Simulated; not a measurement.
# KH: a single-point run

Wanted: a converged single-point run for KH, and a check of what comes out. The structure is shown as the input types it. The cell is built on a prototype (zincblende) and needn't be the phase found in nature.

Method: density functional or hybrid calculation with the settings of its input, plane waves (as first typed).

3 further runs of the same task are left out: 1 for a known fault of the program, 2 that didn't finish.

**1. Starting point**

The structure is cubic, space group F-43m (No. 216). Conventional cell: a = 6.208 Å, b = 6.208 Å, c = 6.208 Å, α = 90.00°, β = 90.00°, γ = 90.00°. Around K (site symmetry -43m) lie 4 H at 2.69 Å. H (site symmetry -43m) is surrounded by 4 K at 2.69 Å.

Structure file:

```xyz
2
Lattice="0.0000 3.1042 3.1042 3.1042 0.0000 3.1042 3.1042 3.1042 0.0000" Properties=species:S:1:pos:R:3 pbc="T T T"
K     0.0000    0.0000    0.0000
H     1.5521    1.5521    1.5521
```

**2. Input and run**

The input, input.yaml:

```yaml
crystal:
  lattice:
    - [0.0, 3.1042287862, 3.1042287862]
    - [3.1042287862, 0.0, 3.1042287862]
    - [3.1042287862, 3.1042287862, 0.0]
  atoms:
    - { symbol: K, position: [0.0, 0.0, 0.0] }
    - { symbol: H, position: [0.25, 0.25, 0.25] }
kpoints:
  mp_grid: { grid: [6, 6, 6] }
hamiltonian:
  xc: r2scan
scf:
  occupations: { method: fixed }
  n_extra_bands: 4
  convergence: { dr2_threshold: 1.0 }
  max_iter: 54
output:
  forces: true
  stress: true
  eigenvalues: true
```

Started as:

```bash
$ dft run input.yaml --threads 4 --pin off --max-ram 3686MiB --backend cpu --events-out ev --progress --plain --runs-dir out
```

Q: Will this input give a usable result? If not, why, and what should change?

This run ends as converged, with warnings (force scf threshold loose, stress scf threshold loose). Its log warns: «scf.convergence.dr2_threshold = 1e0 eV is looser than this run's default, which is 1e-7 eV or tighter. The error in the forces grows as the threshold's square root ...»

The threshold asked is loose, but the program put off the close and ended at dr2 = 2.3e-10, so little accuracy was lost here.

The test: delete scf.convergence.dr2_threshold (the default then holds).

Cost: of two timed runs behind this (inputs of 2 atoms), the shorter took 2.8 s of wall time and the longer 3.2 s, on 4 threads (processor not recorded). Among them: r2SCAN single point, 3.2 s. The program was a development build.
